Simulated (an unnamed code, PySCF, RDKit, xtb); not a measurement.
# GeSiH4S: from the formula to a structure

Only the formula GeSiH4S is given. Aim: find the structure of lowest free energy at 298.15 K, then its properties.

The funnel: GFN2-xTB relaxations, single points with a density functional, relaxations at r2SCAN-D4/def2-SVP, harmonic vibrations, and a last energy at a higher level. All values are calculated.

7 further runs of the same task are left out: 7 set aside as unsound or not needed.

**1. Possible bonding patterns**

A program enumerates the bonding patterns with one Lewis structure each (two rings at most, one unusual centre or charged pair), with their diastereomers. O–O, O–halogen and N–halogen bonds and N–N–N chains are not drawn. That gives 26 candidates.

c025 [SiH]#[GeH-][SH2+]; c066 [SiH2]=[Ge-][SH2+]; c071 [SiH2]1[SH]=[GeH]1; c084 S[SiH2][GeH] (triplet); c088 [SiH][GeH2][SH]; c103 [Si]=[SH][GeH3] (triplet); c250 [SiH3][GeH]=[S]; c327 [SiH3][Ge]#[SH]; c329 [SH]#[Si][GeH3]; c383 S=[SiH][GeH3]; c391 S[SiH]=[GeH2]; c394 [SiH2]=[SH]#[GeH]; c413 [SiH2]1[S][GeH2]1; c458 [Si]=[SH][GeH3]; c528 [SiH3][SH]=[Ge]; c556 [SH2+][SiH-]#[GeH]; c586 [SH2+][Si-]=[GeH2]; c624 [SiH3][SH]=[Ge] (triplet); c727 [SiH]1=[SH][GeH2]1; c746 [SiH]#[S][GeH3]; c838 [SiH][GeH2][SH] (triplet); c852 [SiH2]=[S]=[GeH2]; c858 [SiH3][S]#[GeH]; c880 [SiH]#[SH]=[GeH2]; c941 S[SiH2][GeH]; c951 [SiH2]=[GeH][SH].

Candidates are built by distance geometry, with a force field where one applies, in up to four conformers (letters a to d). 10 starts with atoms placed at random are added, to find patterns that the rules miss.

**2. Cheap relaxation of all starts**

All 40 starts are relaxed the same way. One of them, c622 (atoms placed at random), in full:

Input file start.xyz:

```xyz
7
c622
Ge     1.176120    -0.751750    -1.415750
S     -0.406180     1.073960     1.122030
Si     0.464230     1.902640    -0.508070
H      0.306600     2.074970     0.785590
H     -0.922610     1.367750    -0.814600
H      1.285800     0.221380     0.960380
H     -0.325720     0.107400    -0.414050
```

Run with:

```bash
xtb start.xyz --gfn 2 --opt
```

The log of the run (excerpt; [...] marks lines left out):

```text
* xtb version 6.7.1
[...]
          :  # basis functions                  34          :
[...]
          :  # electrons                        18          :
[...]
          :  Hamiltonian                  GFN2-xTB          :
[...]
          :  net charge                          0          :
          :  unpaired electrons                  0          :
[...]
   *** convergence criteria satisfied after 33 iterations ***
[...]
   *** GEOMETRY OPTIMIZATION CONVERGED AFTER 42 ITERATIONS ***
[...]
   *** convergence criteria satisfied after 3 iterations ***
[...]
         ::                     SUMMARY                     ::
         :::::::::::::::::::::::::::::::::::::::::::::::::::::
         :: total energy              -8.940753936601 Eh    ::
         :: gradient norm              0.000295474874 Eh/a0 ::
         :: HOMO-LUMO gap              2.251149890044 eV    ::
         ::.................................................::
         :: SCC energy                -8.977620828701 Eh    ::
         :: -> isotropic ES            0.017892293972 Eh    ::
         :: -> anisotropic ES          0.001726287900 Eh    ::
         :: -> anisotropic XC         -0.009855599348 Eh    ::
         :: -> dispersion             -0.005508993103 Eh    ::
         :: repulsion energy           0.036866892099 Eh    ::
         :: add. restraining           0.000000000000 Eh    ::
         :: total charge               0.000000000000 e     ::
         :::::::::::::::::::::::::::::::::::::::::::::::::::::
[...]
         9        2.0000           -0.3722267             -10.1288 (HOMO)
        10                         -0.2894984              -7.8777 (LUMO)
[...]
          | TOTAL ENERGY               -8.940753936601 Eh   |
          | GRADIENT NORM               0.000295474874 Eh/α |
          | HOMO-LUMO GAP               2.251149890044 eV   |
           -------------------------------------------------
[...]
```

**3. Distinct minima at GFN2-xTB**

38 of the 40 relaxations converged; 9 ended on a minimum already found. 29 distinct structures remain, the lowest 22 here:

```csv
label,start,SMILES after,spin,energy (kcal/mol),note
c394a,drawn and random,[SiH3][S][GeH] ‡,singlet,0.0,bonds changed
c528a,drawn,[SiH3][Ge][SH] ‡,singlet,19.8,bonds changed
c951a,drawn,[SiH2]1[SH][GeH]1 ‡,singlet,23.9,bonds changed
c066a,drawn and random,[SiH2]1[SH][GeH]1 ‡,singlet,24.4,bonds changed
c413a,drawn,[SiH2]1[S][GeH2]1,singlet,26.9,
c383a,drawn,S=[SiH][GeH3],singlet,28.5,
c941a,drawn,S[SiH2][GeH],singlet,34.4,
c167,random and drawn,[SiH][S][GeH3] ‡,singlet,38.7,
c622,random,[SH][SiH][GeH2] ‡,singlet,39.6,
c880a,drawn,[H][H].[SiH]1[S][GeH]1 ‡,singlet,43.5,fell apart
c963,random,[SiH2][SH][GeH] ‡,singlet,47.2,
c071a,drawn,[SiH2][SH][GeH] ‡,singlet,47.8,bonds changed
c727a,drawn,[SiH]1[SH][GeH2]1 ‡,singlet,48.1,
c088a,drawn,[SiH][GeH2][SH],singlet,52.7,
c606,random,[H][H].[SiH][S][GeH] ‡,singlet,52.9,fell apart
c329a,drawn,[SH][Si][GeH3] ‡,singlet,53.3,
c852a,drawn,[H][H].[SiH][S][GeH] ‡,singlet,53.6,fell apart
c391a,drawn,[H][H].[SiH]1[SH][Ge]1 ‡,singlet,69.6,fell apart
c586a,drawn,[H][H].[Si]1[SH][GeH]1 ‡,singlet,72.3,fell apart
c624b,drawn,[SiH3]1[SH][Ge]<-1,triplet,73.7,bonds changed
c084b,drawn,S[SiH2][GeH],triplet,74.8,
c556a,drawn,[SH2].[SiH][GeH] ‡,singlet,82.3,loosely bound
```

‡ marks the bonded skeleton alone, with all bonds drawn single: no Lewis structure was assigned that passes a check against the bond lengths.

GFN2-xTB has no spin polarisation, so it can't rank spin states and is rough for open shells.

**4. Single points on the low minima**

A choice of the minima (the low ones first, few conformers of a pattern, up to a cap) and the lowest that fell apart get a single point at r2SCAN-D4/def2-SVP on the tight-binding geometry, and one at HF/STO-3G for comparison. The lowest singlets are also tried as triplets at the same geometry (label ending in t). The first, c394a:

Input file input.yaml:

```yaml
crystal:
  periodic: [false, false, false]
  atoms:
    - {symbol: Ge, position_ang: [-0.637572, -1.999875, -1.836382]}
    - {symbol: S, position_ang: [-1.191992, 0.132249, -1.543585]}
    - {symbol: Si, position_ang: [0.392661, 1.070025, -0.409597]}
    - {symbol: H, position_ang: [1.634647, 0.901546, -1.153124]}
    - {symbol: H, position_ang: [-0.047156, 2.455702, -0.348966]}
    - {symbol: H, position_ang: [0.806892, -1.891989, -1.022881]}
    - {symbol: H, position_ang: [0.435926, 0.429162, 0.899263]}
basis:
  gaussian:
    orbitals: def2-SVP
hamiltonian:
  xc: r2scan
  dispersion: d4
scf:
  lower_state_search: "off"
total_charge: 0
```

Run with:

```bash
dft run input.yaml --threads 2 --pin off --max-ram 4350MiB --events-out events.jsonl --progress --plain --runs-dir runs
```

The log of the run (excerpt; [...] marks lines left out):

```text
Warning: RAYON_NUM_THREADS=2 ignored (pool sized by the plan → 2); use --threads N
Functional definition: r2SCAN
  name "r2SCAN"
[...]
984 factors; their error is unknown
[...]
mean field -75282.12999627 eV, -2766.5672493024 hartree, gradient 2.9e-6 eV, S^2 0.000000; 0 other end points of the search recorded, 0 dependent functions left out
reference -75282.13000580 eV, -2766.5672496527 hartree; 33, 33 occupied and 55, 55 virtual orbitals, 984 factors
Total energy: -75282.17243048 eV, -2766.5688087309 hartree
Checks for a lower state left out: stability, starts, cluster_reference, orbital_swaps, neighbouring_geometries, increment
```

Run time: 1.6 s. Hardware: 2 threads of Arm Neoverse V1, shared host.

Relative energies in kcal/mol, each column from its lowest structure that stays in one piece:

```csv
label,SMILES,spin,GFN2-xTB,HF/STO-3G,r2SCAN-D4/def2-SVP
c394a,[SiH3][S][GeH] ‡,singlet,0.0,0.9,0.0
c413a,[SiH2]1[S][GeH2]1,singlet,26.9,7.7,3.8
c528a,[SiH3][Ge][SH] ‡,singlet,19.8,0.0,5.2
c383a,S=[SiH][GeH3],singlet,28.5,0.2,8.1
c951a,[SiH2]1[SH][GeH]1 ‡,singlet,23.9,16.2,11.3
c066a,[SiH2]1[SH][GeH]1 ‡,singlet,24.4,19.1,12.6
c528at,[SiH3][Ge][SH] ‡,triplet,–,–,41.8
c880a,[H][H].[SiH]1[S][GeH]1 ‡,singlet,43.5,81.8,42.2
c394at,[SiH3][S][GeH] ‡,triplet,–,–,46.3
c413at,[SiH2]1[S][GeH2]1,triplet,–,–,81.0
```

‡ marks the bonded skeleton alone, with all bonds drawn single: no Lewis structure was assigned that passes a check against the bond lengths.

**5. A second chance for lost patterns**

Some ordinary bonding patterns rearranged or fell apart under GFN2-xTB. Their starts are relaxed at r2SCAN-D4/def2-SVP instead (label ending in r). The first, c951ar:

Input file input.yaml:

```yaml
crystal:
  periodic: [false, false, false]
  atoms:
    - {symbol: Ge, position_ang: [0.628072, -0.414425, -1.283071]}
    - {symbol: S, position_ang: [-1.090016, 1.163514, -1.957603]}
    - {symbol: Si, position_ang: [1.301209, -0.658273, 0.438205]}
    - {symbol: H, position_ang: [-0.133946, -0.936749, 0.539105]}
    - {symbol: H, position_ang: [1.705170, 0.642418, -0.147220]}
    - {symbol: H, position_ang: [0.074029, -0.402444, -2.300206]}
    - {symbol: H, position_ang: [-1.052441, 1.625274, -0.612322]}
basis:
  gaussian:
    orbitals: def2-SVP
hamiltonian:
  xc: {name: r2SCAN}
  dispersion: d4
scf:
  lower_state_search: "off"
relax:
  f_tol: 0.01
```

Run with:

```bash
dft run input.yaml --threads 2 --pin off --max-ram 4350MiB --events-out events.jsonl --progress --plain --runs-dir runs
```

The log of the run (excerpt; [...] marks lines left out):

```text
Warning: RAYON_NUM_THREADS=2 ignored (pool sized by the plan → 2); use --threads N
[...]
Functional definition: r2SCAN
  name "r2SCAN"
[...]
984 factors; their error is unknown
[...]
mean field -75273.55191064 eV, -2766.2520104699 hartree, gradient 7.1e-6 eV, S^2 0.000000; 0 other end points of the search recorded, 0 dependent functions left out
[...]
reference -75273.55191906 eV, -2766.2520107793 hartree; 33, 33 occupied and 55, 55 virtual orbitals, 984 factors
[...]
Atom 3 at     1.291076    -1.770975     0.720756 Å, force    -0.000498     0.000502    -0.001603 eV/Å
Atom 4 at     1.037379     0.577282     1.241024 Å, force     0.000668    -0.003217     0.000358 eV/Å
Atom 5 at    -0.293338    -1.174794    -2.657696 Å, force     0.001418    -0.004417    -0.000638 eV/Å
Atom 6 at    -0.815709     2.352177    -1.092490 Å, force     0.000755     0.002207     0.003052 eV/Å
Dipole moment:    -0.098422     0.023595     0.075958 e Å
Checks for a lower state left out: stability, starts, cluster_reference, orbital_swaps, neighbouring_geometries, increment
```

Run time: 52 s. Hardware: 2 threads of Arm Neoverse V1, shared host.

Energies at r2SCAN-D4/def2-SVP after that relaxation, from the lowest structure of the screen (which was not relaxed at this level):

```csv
label,SMILES,spin,energy (kcal/mol)
c951ar,[SiH2]=[GeH][SH],singlet,21.0
```

**6. Third filter: density-functional geometries**

6 candidates are relaxed at r2SCAN-D4/def2-SVP (chosen among the lowest in one piece). The first, c394a:

Input file input.yaml:

```yaml
crystal:
  periodic: [false, false, false]
  atoms:
    - {symbol: Ge, position_ang: [-0.637572, -1.999875, -1.836382]}
    - {symbol: S, position_ang: [-1.191992, 0.132249, -1.543585]}
    - {symbol: Si, position_ang: [0.392661, 1.070025, -0.409597]}
    - {symbol: H, position_ang: [1.634647, 0.901546, -1.153124]}
    - {symbol: H, position_ang: [-0.047156, 2.455702, -0.348966]}
    - {symbol: H, position_ang: [0.806892, -1.891989, -1.022881]}
    - {symbol: H, position_ang: [0.435926, 0.429162, 0.899263]}
basis:
  gaussian:
    orbitals: def2-SVP
total_charge: 0
hamiltonian:
  xc: {name: r2SCAN}
  dispersion: d4
scf:
  lower_state_search: off
relax:
  f_tol: 0.003
```

Run with:

```bash
dft run input.yaml --threads 2 --pin off --max-ram 4350MiB --events-out events.jsonl --progress --plain --runs-dir runs
```

The log of the run (excerpt; [...] marks lines left out):

```text
Warning: RAYON_NUM_THREADS=2 ignored (pool sized by the plan → 2); use --threads N
[...]
Functional definition: r2SCAN
  name "r2SCAN"
[...]
984 factors; their error is unknown
[...]
mean field -75282.12999625 eV, -2766.5672493019 hartree, gradient 3.9e-6 eV, S^2 0.000000; 0 other end points of the search recorded, 0 dependent functions left out
[...]
reference -75282.13000579 eV, -2766.5672496521 hartree; 33, 33 occupied and 55, 55 virtual orbitals, 984 factors
[...]
Atom 3 at     1.645010     0.914001    -1.184948 Å, force    -0.000219     0.000575     0.000203 eV/Å
Atom 4 at     0.008846     2.469608    -0.275805 Å, force    -0.000409    -0.000082    -0.000112 eV/Å
Atom 5 at     0.764056    -1.793477    -0.960501 Å, force    -0.000311    -0.000138     0.000310 eV/Å
Atom 6 at     0.454673     0.372645     0.876285 Å, force    -0.000300     0.000305     0.000198 eV/Å
Dipole moment:     0.204448    -0.077158     0.097877 e Å
Checks for a lower state left out: stability, starts, cluster_reference, orbital_swaps, neighbouring_geometries, increment
```

Wall time 17 s (2 threads of Arm Neoverse V1, shared host).

Energy change by step (eV): 0.0000, -0.0827, -0.0931, -0.0937, -0.0955, -0.0961, -0.0962, -0.0962, -0.0962.

After the run. Bond lengths: Ge1–S2 2.240 Å, S2–Si3 2.166 Å, Si3–H4 1.490 Å, Si3–H5 1.493 Å, Ge1–H6 1.603 Å, Si3–H7 1.490 Å. Angles: Ge1–S2–Si3 103.1°, S2–Ge1–H6 94.2°, S2–Si3–H4 110.3°, S2–Si3–H5 107.6°, S2–Si3–H7 110.3°, H4–Si3–H5 109.3°, H4–Si3–H7 110.0°, H5–Si3–H7 109.3°.

**7. After refinement**

```csv
label,spin,r2SCAN-D4/def2-SVP (kcal/mol),"r2SCAN-D4/def2-SVP, relaxed (kcal/mol)",time
c413a,singlet,3.8,0.0,19 s
c394a,singlet,0.0,3.2,17 s
c528a,singlet,5.2,9.5,29 s
c383a,singlet,8.1,11.1,37 s
c951a,singlet,11.3,13.9,15 s
c066a,singlet,12.6,15.2,13 s
```

c413a: Bond lengths: Ge1–S2 2.296 Å, Ge1–Si3 2.301 Å, S2–Si3 2.149 Å, Si3–H4 1.489 Å, Si3–H5 1.489 Å, Ge1–H6 1.531 Å, Ge1–H7 1.531 Å. Some angles: Ge1–S2–Si3 62.2°, S2–Ge1–Si3 55.8°, Ge1–Si3–S2 62.0°, S2–Ge1–H6 111.3°, S2–Ge1–H7 111.3°, Si3–Ge1–H6 123.1°, Si3–Ge1–H7 123.1°, Ge1–Si3–H4 120.4°, Ge1–Si3–H5 120.4°, S2–Si3–H4 117.0°.

c394a: Bond lengths: Ge1–S2 2.240 Å, S2–Si3 2.166 Å, Si3–H4 1.490 Å, Si3–H5 1.493 Å, Ge1–H6 1.603 Å, Si3–H7 1.490 Å. Angles: Ge1–S2–Si3 103.1°, S2–Ge1–H6 94.2°, S2–Si3–H4 110.3°, S2–Si3–H5 107.6°, S2–Si3–H7 110.3°, H4–Si3–H5 109.3°, H4–Si3–H7 110.0°, H5–Si3–H7 109.3°.

c528a: Bond lengths: Ge1–S2 2.226 Å, Ge1–Si3 2.469 Å, Si3–H4 1.500 Å, Si3–H5 1.500 Å, Si3–H6 1.497 Å, S2–H7 1.357 Å. Angles: S2–Ge1–Si3 91.2°, Ge1–S2–H7 97.3°, Ge1–Si3–H4 108.5°, Ge1–Si3–H5 108.5°, Ge1–Si3–H6 115.7°, H4–Si3–H5 106.7°, H4–Si3–H6 108.5°, H5–Si3–H6 108.5°.

c383a: Bond lengths: Ge1–Si3 2.383 Å, S2–Si3 1.963 Å, Si3–H4 1.501 Å, Ge1–H5 1.538 Å, Ge1–H6 1.538 Å, Ge1–H7 1.531 Å. Angles: Ge1–Si3–S2 125.1°, Ge1–Si3–H4 112.1°, S2–Si3–H4 122.8°, Si3–Ge1–H5 109.5°, Si3–Ge1–H6 109.5°, Si3–Ge1–H7 109.7°, H5–Ge1–H6 107.9°, H5–Ge1–H7 110.0°, H6–Ge1–H7 110.1°.

**8. Are they minima? Harmonic frequencies**

The lowest few in one piece go on as finalists (c383a, c951a, c066a drop out). Harmonic vibrations at r2SCAN-D4/def2-SVP test each finalist and give the zero-point energy and the thermal terms. The first, c413a:

Input file input.yaml:

```yaml
crystal:
  periodic: [false, false, false]
  atoms:
    - {symbol: Ge, position_ang: [-0.319933, -0.751090, -1.283781]}
    - {symbol: S, position_ang: [1.224197, -0.661899, 0.413308]}
    - {symbol: Si, position_ang: [0.558881, 1.198027, -0.434013]}
    - {symbol: H, position_ang: [-0.267405, 2.079783, 0.436400]}
    - {symbol: H, position_ang: [1.556184, 1.978648, -1.217519]}
    - {symbol: H, position_ang: [0.248924, -1.456639, -2.517365]}
    - {symbol: H, position_ang: [-1.642794, -1.351724, -0.801696]}
basis:
  gaussian:
    orbitals: def2-SVP
phonons: {}
hamiltonian:
  xc: r2scan
  dispersion: d4
scf:
  lower_state_search: "off"
```

Run with:

```bash
dft run input.yaml --threads 2 --pin off --max-ram 4350MiB --events-out events.jsonl --progress --plain --runs-dir runs
```

The log of the run (excerpt; [...] marks lines left out):

```text
Warning: RAYON_NUM_THREADS=2 ignored (pool sized by the plan → 2); use --threads N
Functional definition: r2SCAN
  name "r2SCAN"
[...]
984 factors; their error is unknown
[...]
mean field -75282.36898418 eV, -2766.5760319462 hartree, gradient 2.3e-6 eV, S^2 0.000000; 0 other end points of the search recorded, 0 dependent functions left out
[...]
reference -75282.36899341 eV, -2766.5760322854 hartree; 33, 33 occupied and 55, 55 virtual orbitals, 984 factors
[...]
Atom 5 at     0.248924    -1.456639    -2.517365 Å, force    -0.000131    -0.000076     0.000247 eV/Å
Atom 6 at    -1.642794    -1.351724    -0.801696 Å, force     0.000270    -0.000085    -0.000077 eV/Å
Dipole moment:    -0.243179     0.181850    -0.279247 e Å
Vibrations: 281.19 377.49 387.03 511.62 515.41 560.99 566.76 593.31 701.45 858.04 946.41 2154.75 2170.12 2226.62 2242.42 cm⁻¹, zero-point energy 0.935684 eV
Checks for a lower state left out: stability, starts, cluster_reference, orbital_swaps, neighbouring_geometries, increment
```

Run time: 66 s. Hardware: 2 threads of Arm Neoverse V1, shared host.

**9. Zero-point energy and free-energy terms**

At 298.15 K and 1 atm, ideal gas, rigid rotor and harmonic oscillator:

```csv
label,SMILES,spin,point group,lowest mode (cm⁻¹),zero-point (kcal/mol),G − E (kcal/mol)
c413a,[SiH2]1[S][GeH2]1,singlet,Cs,281,21.6,3.3
c394a,[SiH3][S][GeH] ‡,singlet,Cs,124,21.2,2.2
c528a,[SiH3][Ge][SH] ‡,singlet,Cs,41,21.3,1.4
```

‡ marks the bonded skeleton alone, with all bonds drawn single: no Lewis structure was assigned that passes a check against the bond lengths.

**10. Energies at the top level**

Each finalist gets a single point at CCSD(T)/def2-TZVP.

c413a, CCSD(T)/def2-TZVP:

Changes to input.yaml since step 8:

```diff
@@ -12,8 +12,7 @@
   gaussian:
-    orbitals: def2-SVP
-phonons: {}
-hamiltonian:
-  xc: r2scan
-  dispersion: d4
-scf:
-  lower_state_search: "off"
+    orbitals: def2-TZVP
+magnetization:
+  spin_polarized: false
+correlation:
+  method: ccsd_t
+  frozen_orbitals: {S: 5, Ge: 9, Si: 5, H: 0}
```

Run with:

```bash
dft run input.yaml --threads 2 --pin off --max-ram 4350MiB --events-out events.jsonl --progress --plain --runs-dir runs
```

The log of the run (excerpt; [...] marks lines left out):

```text
Warning: RAYON_NUM_THREADS=2 ignored (pool sized by the plan → 2); use --threads N
Functional definition: HF
  name "HF"
[...]
964 factors; integrals over basis functions are off by at most 9.3e-4 eV
[...]
mean field -75217.71106713 eV, -2764.1998973214 hartree, gradient 2.8e-6 eV, S^2 0.000000; 0 other end points of the search recorded, 0 dependent functions left out
19 core orbitals not correlated: weight in the atoms' cores, before any rotation towards them, 1.000 or more for the frozen orbitals, at most 0.000 for the correlated occupied ones
reference -75217.71106713 eV, -2764.1998973214 hartree; 14, 14 occupied and 113, 113 virtual orbitals, 964 factors
second order -14.52602651 eV of doubles, -0.00000000 eV of singles
cycle   1  -14.98362900 eV  change   -4.6e-1 eV  update   1.0e-1
[...]
cycle   9  -15.57783581 eV  change   -8.2e-6 eV  update   1.9e-5
perturbative correction -0.70430317 eV, -0.0258826641 hartree
Total energy: -75233.99320611 eV, -2764.7982548925 hartree
```

Wall time 21 s (2 threads of Arm Neoverse V1, shared host); peak memory 0.84 GiB.

**11. c394a at CCSD(T)/def2-TZVP**

Input file input.yaml:

```yaml
crystal:
  periodic: [false, false, false]
  atoms:
    - {symbol: Ge, position_ang: [-0.586020, -2.013769, -1.796663]}
    - {symbol: S, position_ang: [-1.241978, 0.120570, -1.615322]}
    - {symbol: Si, position_ang: [0.348819, 1.027242, -0.458318]}
    - {symbol: H, position_ang: [1.645010, 0.914001, -1.184948]}
    - {symbol: H, position_ang: [0.008846, 2.469608, -0.275805]}
    - {symbol: H, position_ang: [0.764056, -1.793477, -0.960501]}
    - {symbol: H, position_ang: [0.454673, 0.372645, 0.876285]}
basis:
  gaussian:
    orbitals: def2-TZVP
total_charge: 0
correlation:
  method: ccsd_t
  frozen_orbitals: {S: 5, Ge: 9, Si: 5, H: 0}
```

Run with:

```bash
dft run input.yaml --threads 2 --pin off --max-ram 4350MiB --events-out events.jsonl --progress --plain --runs-dir runs
```

The log of the run (excerpt; [...] marks lines left out):

```text
Warning: RAYON_NUM_THREADS=2 ignored (pool sized by the plan → 2); use --threads N
Functional definition: HF
  name "HF"
[...]
966 factors; integrals over basis functions are off by at most 1.2e-3 eV
[...]
mean field -75217.88725659 eV, -2764.2063721644 hartree, gradient 2.8e-6 eV, S^2 0.000000; 0 other end points of the search recorded, 0 dependent functions left out
19 core orbitals not correlated: weight in the atoms' cores, before any rotation towards them, 1.000 or more for the frozen orbitals, at most 0.000 for the correlated occupied ones
reference -75217.88725659 eV, -2764.2063721644 hartree; 14, 14 occupied and 113, 113 virtual orbitals, 966 factors
second order -14.12970059 eV of doubles, -0.00000000 eV of singles
cycle   1  -14.71224177 eV  change   -5.8e-1 eV  update   1.1e-1
[...]
cycle  10  -15.32357782 eV  change    3.2e-5 eV  update   2.2e-5
perturbative correction -0.66722801 eV, -0.0245201770 hartree
Total energy: -75233.87806242 eV, -2764.7940234397 hartree
```

It took 22 s on 2 threads of Arm Neoverse V1, shared host; peak memory 0.83 GiB.

For c528a the log finds that unrestricted Hartree-Fock orbitals lie lower, a sign to watch the closed-shell reference there.

**12. The ranking**

Energies in kcal/mol from c413a; G adds the thermal terms to the CCSD(T)/def2-TZVP energy. The columns left of the relaxed level are at the tight-binding geometries.

```csv
label,SMILES,spin,GFN2-xTB,HF/STO-3G,r2SCAN-D4/def2-SVP,"r2SCAN-D4/def2-SVP, relaxed",HF/def2-TZVP,MP2/def2-TZVP,CCSD(T)/def2-TZVP,G,share at equilibrium,T1
c413a,[SiH2]1[S][GeH2]1,singlet,0.0,0.0,0.0,0.0,0.0,0.0,0.0,0.0,92.4 %,0.013
c394a,[SiH3][S][GeH] ‡,singlet,-26.9,-6.7,-3.8,3.2,-4.1,5.1,2.7,1.5,7.6 %,0.015
c528a,[SiH3][Ge][SH] ‡,singlet,-7.1,-7.7,1.4,9.5,7.1,14.9,11.1,9.2,< 0.1 %,0.016
```

‡ marks the bonded skeleton alone, with all bonds drawn single: no Lewis structure was assigned that passes a check against the bond lengths.

Lowest found: c413a, `[SiH2]1[S][GeH2]1`, a singlet of point group Cs. Bond lengths: Ge1–S2 2.296 Å, Ge1–Si3 2.301 Å, S2–Si3 2.149 Å, Si3–H4 1.489 Å, Si3–H5 1.489 Å, Ge1–H6 1.531 Å, Ge1–H7 1.531 Å. Some angles: Ge1–S2–Si3 62.2°, S2–Ge1–Si3 55.8°, Ge1–Si3–S2 62.0°, S2–Ge1–H6 111.3°, S2–Ge1–H7 111.3°, Si3–Ge1–H6 123.1°, Si3–Ge1–H7 123.1°, Ge1–Si3–H4 120.4°, Ge1–Si3–H5 120.4°, S2–Si3–H4 117.0°.

```xyz
7

Ge   -0.3199   -0.7511   -1.2838
S     1.2242   -0.6619    0.4133
Si    0.5589    1.1980   -0.4340
H    -0.2674    2.0798    0.4364
H     1.5562    1.9786   -1.2175
H     0.2489   -1.4566   -2.5174
H    -1.6428   -1.3517   -0.8017
```

(Continued in part 2 of 2.)
